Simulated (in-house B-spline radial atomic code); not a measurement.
**Bi⁸⁺: numerical settings, good and bad**

Aim: try Bi⁸⁺ with numerical settings changed, some of them on purpose beyond sense, against a run with standard settings.


### 1 Starting point

- element: bismuth (Z = 83)
- charge: +8
- electrons: 75
- configuration: [Xe] 4f14 5d7
- Hamiltonian: scalar-relativistic (X2C)
- nucleus: Fermi, rms radius 5.521 fm

Outer shells as boxes (Hund's rule):

[Xe] 4f14 5d7
```
[Xe] core
4f [↑↓][↑↓][↑↓][↑↓][↑↓][↑↓][↑↓]
5d [↑↓][↑↓][↑ ][↑ ][↑ ]
```

The boxes draw the filling by Hund's rule, which heavy ions in jj coupling don't follow; these runs average over all states of the configuration.

A run counts as converged when the orbital gradient is under the tolerance times 83 hartree (or under the basis's noise floor) and the energy moved by less than 1e-8 hartree times the root of its size. Energy differences under 6e-05 hartree are noise.

Input settings:

```ini
Z = 83
electrons = 75.0
configuration = [Xe] 4f14 5d7
hamiltonian = x2c
method = hf
spin_polarised = False
nucleus = fermi
rms_radius = 5.5211
mass_number = 209
atomic_mass = 208.980398599
speed_of_light = 137.035999084
knot_spacing = 0.22
spline_order = 8
gauss_points = 12
box_radius = 6.9
max_iterations = 70
damping = 0.5
damped_steps = 3
diis_vectors = 10
tolerance = 1e-08
start = Thomas-Fermi
```

From the earlier run of the reference: total energy -21512.464700 hartree. Levels, eight at most:

```csv
orbital,occupation,energy (eV),<r> (bohr)
3d,10,-2790.80,0.1575
4s,2,-1090.16,0.3767
4p,6,-864.49,0.4002
4d,10,-593.62,0.4213
4f,14,-297.41,0.4377
5s,2,-295.28,0.8300
5p,6,-226.83,0.9252
5d,7,-144.90,1.112
```

### 2 Gauss points an interval 6; cap on iterations 75; number of damped steps 0

Changes to the settings of step 1:

```diff
@@ -13,7 +13,7 @@
 spline_order = 8
-gauss_points = 12
+gauss_points = 6
 box_radius = 6.9
-max_iterations = 70
+max_iterations = 75
 damping = 0.5
-damped_steps = 3
+damped_steps = 0
 diis_vectors = 10
```

Run with:

```sh
python run_scf.py task.json out
```

One command runs all members of the session, one after another, from task.json.

The program writes no log. Results of the run, from its result record (rounded, main fields):

```text
{
  "status": "converged",
  "scf [iteration, energy, orbital gradient]": [
    [1, -21503.3260674, 0.91],
    [2, -21511.1035545, 0.244],
    [3, -21512.1835131, 0.154],
    [4, -21512.4636227, 0.00739],
    [5, -21512.4646978, 0.00051],
    [6, -21512.4646999, 4.59e-05],
    [7, -21512.4647, 3.37e-06],
    [8, -21512.4647, 2.3e-07]
  ],
  "energy [hartree]": {"total": -21512.4647, "kinetic": 25159.1107169, "nuclear": -54247.0405229, "coulomb": 7968.41583574, "exact_exchange": -392.950729664},
  "orbitals [hartree, bohr; first row names the columns]": [
    ["name", "occ", "eps", "<r>"],
    ["1s", 2.0, -3349.9342, 0.014913],
    ["2s", 2.0, -611.32788, 0.065526],
    ["2p", 6.0, -526.30745, 0.059861],
    ["3s", 2.0, -153.59698, 0.17069],
    ["3p", 6.0, -128.82292, 0.17255],
    ["3d", 10.0, -102.55989, 0.15749],
    ["4s", 2.0, -40.062757, 0.37674],
    ["4p", 6.0, -31.769327, 0.40021],
    ["4d", 10.0, -21.815184, 0.42133],
    ["5s", 2.0, -10.851217, 0.82999],
    ["5p", 6.0, -8.3357319, 0.92517],
    ["4f", 14.0, -10.929631, 0.43766],
    ["5d", 7.0, -5.325049, 1.1123]
  ],
  "sum_r [bohr^k]": {"-1": 681.5628, "1": 31.96426, "2": 24.32005},
  "energy_minus_base [hartree]": 4.02906153e-08
}
```

Run time: 0.11 s. Hardware: 1 thread, shared host.

energy_minus_base is the energy less that of the reference run.

### 3 Knot spacing (logarithmic) 1.4; Gauss points an interval 6; cap on iterations 60; convergence tolerance 1e-13

Changes to the settings of step 2:

```diff
@@ -11,3 +11,3 @@
 speed_of_light = 137.035999084
-knot_spacing = 0.22
+knot_spacing = 1.4
 spline_order = 8
@@ -15,7 +15,7 @@
 box_radius = 6.9
-max_iterations = 75
+max_iterations = 60
 damping = 0.5
-damped_steps = 0
+damped_steps = 3
 diis_vectors = 10
-tolerance = 1e-08
+tolerance = 1e-13
 start = Thomas-Fermi
```

From the record:

```text
{
  "status": "converged",
  "warnings": ["1s reaches the box edge", "2s reaches the box edge", "2p reaches the box edge", "3s reaches the box edge", "3p reaches the box edge", "3d reaches the box edge", "4s reaches the box edge", "4p reaches the box edge", "4d reaches the box edge", "5s reaches the box edge", "5p reaches the box edge", "5d reaches the box edge"],
  "scf [iteration, energy, orbital gradient]": [
    [1, -20412.5822445, 4.04],
    [2, -20441.6641178, 2.34],
    [3, -20448.7816033, 0.6],
    [4, -20449.3477652, 0.138],
    [5, -20449.3874656, 0.0838],
    [6, -20449.3967364, 0.00173],
    [7, -20449.3967562, 0.000288],
    [8, -20449.3967564, 3.28e-05],
    [9, -20449.3967564, 6.24e-07],
    [10, -20449.3967564, 6.25e-08]
  ],
  "energy [hartree]": {"total": -20449.3967564, "kinetic": 23774.8218308, "nuclear": -51161.7973669, "coulomb": 7290.36366541, "exact_exchange": -352.784885689},
  "orbitals [hartree, bohr; first row names the columns]": [
    ["name", "occ", "eps", "<r>"],
    ["1s", 2.0, -3258.8272, 0.019106],
    ["2s", 2.0, -534.72708, 0.10335],
    ["2p", 6.0, -518.39874, 0.07485],
    ["3s", 2.0, -119.15122, 0.26567],
    ["3p", 6.0, -114.99221, 0.23632],
    ["3d", 10.0, -112.61258, 0.16302],
    ["4s", 2.0, -28.947613, 0.52101],
    ["4p", 6.0, -26.377908, 0.50595],
    ["4d", 10.0, -23.534887, 0.43682],
    ["5s", 2.0, -8.4383644, 1.0268],
    ["5p", 6.0, -7.3116578, 1.0567],
    ["4f", 14.0, -14.849037, 0.38605],
    ["5d", 7.0, -5.6844076, 1.0901]
  ],
  "sum_r [bohr^k]": {"-1": 641.3663, "1": 34.1484, "2": 27.46417},
  "energy_minus_base [hartree]": 1063.06794
}
```

Wall time 0.05 s (1 thread, shared host).

It converged, but the warnings show orbitals that are unbound or carry amplitude at the edge of the box (from a small box or a coarse basis), so the numbers can't be trusted as the atom's.

### 4 Knot spacing (logarithmic) 0.55; Gauss points an interval 5; cap on iterations 50; damping (share of the old matrix) 0.8

Input settings:

```ini
Z = 83
electrons = 75.0
configuration = [Xe] 4f14 5d7
hamiltonian = x2c
method = hf
spin_polarised = False
nucleus = fermi
rms_radius = 5.5211
mass_number = 209
atomic_mass = 208.980398599
speed_of_light = 137.035999084
knot_spacing = 0.55
spline_order = 8
gauss_points = 5
box_radius = 6.9
max_iterations = 50
damping = 0.8
damped_steps = 3
diis_vectors = 10
tolerance = 1e-08
start = Thomas-Fermi
```

From the record:

```text
{
  "status": "converged",
  "scf [iteration, energy, orbital gradient]": [
    [1, -21501.9847216, 1.92],
    [2, -21509.8599366, 0.629],
    [3, -21510.5987729, 0.429],
    [4, -21510.94647, 0.293],
    [5, -21511.1279888, 0.225],
    [6, -21511.2588374, 0.0138],
    [7, -21511.2595633, 0.000307],
    [8, -21511.2595635, 3.03e-05],
    [9, -21511.2595635, 2.04e-06],
    [10, -21511.2595635, 1.91e-07]
  ],
  "energy [hartree]": {"total": -21511.2595635, "kinetic": 25160.7132502, "nuclear": -54245.736175, "coulomb": 7966.59096984, "exact_exchange": -392.827608508},
  "orbitals [hartree, bohr; first row names the columns]": [
    ["name", "occ", "eps", "<r>"],
    ["1s", 2.0, -3349.9368, 0.014914],
    ["2s", 2.0, -611.21265, 0.065622],
    ["2p", 6.0, -526.2869, 0.059902],
    ["3s", 2.0, -153.58006, 0.17083],
    ["3p", 6.0, -128.8383, 0.17258],
    ["3d", 10.0, -102.58087, 0.15751],
    ["4s", 2.0, -40.05856, 0.37738],
    ["4p", 6.0, -31.762364, 0.4011],
    ["4d", 10.0, -21.837216, 0.42149],
    ["5s", 2.0, -10.83438, 0.83179],
    ["5p", 6.0, -8.3270038, 0.92648],
    ["4f", 14.0, -10.963864, 0.43709],
    ["5d", 7.0, -5.3269962, 1.1123]
  ],
  "sum_r [bohr^k]": {"-1": 681.5462, "1": 31.97708, "2": 24.3399},
  "energy_minus_base [hartree]": 1.20513646
}
```

Run time: 0.06 s. Hardware: 1 thread, shared host.

### 5 Spline order 5; box radius 3.45; cap on iterations 60; convergence tolerance 1e-10; starting potential bare nucleus

Input settings:

```ini
Z = 83
electrons = 75.0
configuration = [Xe] 4f14 5d7
hamiltonian = x2c
method = hf
spin_polarised = False
nucleus = fermi
rms_radius = 5.5211
mass_number = 209
atomic_mass = 208.980398599
speed_of_light = 137.035999084
knot_spacing = 0.22
spline_order = 5
gauss_points = 12
box_radius = 3.45
max_iterations = 60
damping = 0.5
damped_steps = 3
diis_vectors = 10
tolerance = 1e-10
start = bare nucleus
```

From the record:

```text
{
  "status": "converged",
  "warnings": ["5s reaches the box edge", "5p reaches the box edge", "5d reaches the box edge"],
  "scf [iteration, energy, orbital gradient]": [
    [1, -19260.0944152, 29.3],
    [2, -20495.6737838, 14.5],
    [3, -21496.9697681, 1.81],
    [4, -21509.9033815, 0.71],
    [5, -21512.3429899, 0.124],
    [6, -21512.4465438, 0.0342],
    [7, -21512.4610286, 0.00686],
    [8, -21512.4616521, 0.000191],
    [9, -21512.4616525, 2.15e-05],
    [10, -21512.4616525, 8.7e-07],
    [11, -21512.4616525, 2.63e-08]
  ],
  "energy [hartree]": {"total": -21512.4616525, "kinetic": 25159.1471562, "nuclear": -54247.2120744, "coulomb": 7968.55716875, "exact_exchange": -392.953903032},
  "orbitals [hartree, bohr; first row names the columns]": [
    ["name", "occ", "eps", "<r>"],
    ["1s", 2.0, -3349.9321, 0.014913],
    ["2s", 2.0, -611.32577, 0.065526],
    ["2p", 6.0, -526.30536, 0.059861],
    ["3s", 2.0, -153.59493, 0.17069],
    ["3p", 6.0, -128.82089, 0.17255],
    ["3d", 10.0, -102.55788, 0.15749],
    ["4s", 2.0, -40.06078, 0.37674],
    ["4p", 6.0, -31.767378, 0.40021],
    ["4d", 10.0, -21.813271, 0.42133],
    ["5s", 2.0, -10.849608, 0.83001],
    ["5p", 6.0, -8.334274, 0.92519],
    ["4f", 14.0, -10.927721, 0.43767],
    ["5d", 7.0, -5.3235859, 1.1116]
  ],
  "sum_r [bohr^k]": {"-1": 681.5649, "1": 31.95911, "2": 24.30012},
  "energy_minus_base [hartree]": 0.00304745142
}
```

It took 0.13 s on 1 thread, shared host.

It converged, but the warnings show orbitals that are unbound or carry amplitude at the edge of the box (from a small box or a coarse basis), so the numbers can't be trusted as the atom's.

### 6 Configuration [Xe] 4f14 5d7 3f1

Input settings:

```ini
Z = 83
electrons = 76.0
configuration = [Xe] 4f14 5d7 3f1
hamiltonian = x2c
method = hf
spin_polarised = False
nucleus = fermi
rms_radius = 5.5211
mass_number = 209
atomic_mass = 208.980398599
speed_of_light = 137.035999084
knot_spacing = 0.22
spline_order = 8
gauss_points = 12
box_radius = 6.9
max_iterations = 75
damping = 0.5
damped_steps = 3
diis_vectors = 10
tolerance = 1e-08
start = Thomas-Fermi
```

From the record:

```text
{
  "status": "refused",
  "warnings": ["error: there is no 3f shell"]
}
```

It took 0.01 s on 1 thread, shared host.

The program refused this input: the shell does not exist, since n must exceed l. To mend it, name a shell with l below n.

### 7 What each setting did

| run | outcome | iterations | energy less the reference (hartree) |
| --- | --- | --- | --- |
| reference | converged | 10 | 0 |
| Gauss points an interval 6; cap on iterations 75; number of damped steps 0 | converged | 8 | below noise |
| knot spacing (logarithmic) 1.4; Gauss points an interval 6; cap on iterations 60; convergence tolerance 1e-13 | converged | 10 | +1.06e+03 |
| knot spacing (logarithmic) 0.55; Gauss points an interval 5; cap on iterations 50; damping (share of the old matrix) 0.8 | converged | 10 | +1.21 |
| spline order 5; box radius 3.45; cap on iterations 60; convergence tolerance 1e-10; starting potential bare nucleus | converged | 11 | +0.00305 |
| Configuration [Xe] 4f14 5d7 3f1 | refused | - | - |

What this shows: Of 5 changed inputs, 1 gave the reference energy within 6e-05 hartree, 3 converged to another value and 1 met a refusal. The worst converged miss is +1.06e+03 hartree (knot spacing (logarithmic) 1.4; Gauss points an interval 6; cap on iterations 60; convergence tolerance 1e-13): that the iterations converge says nothing of the basis, the quadrature or the box.
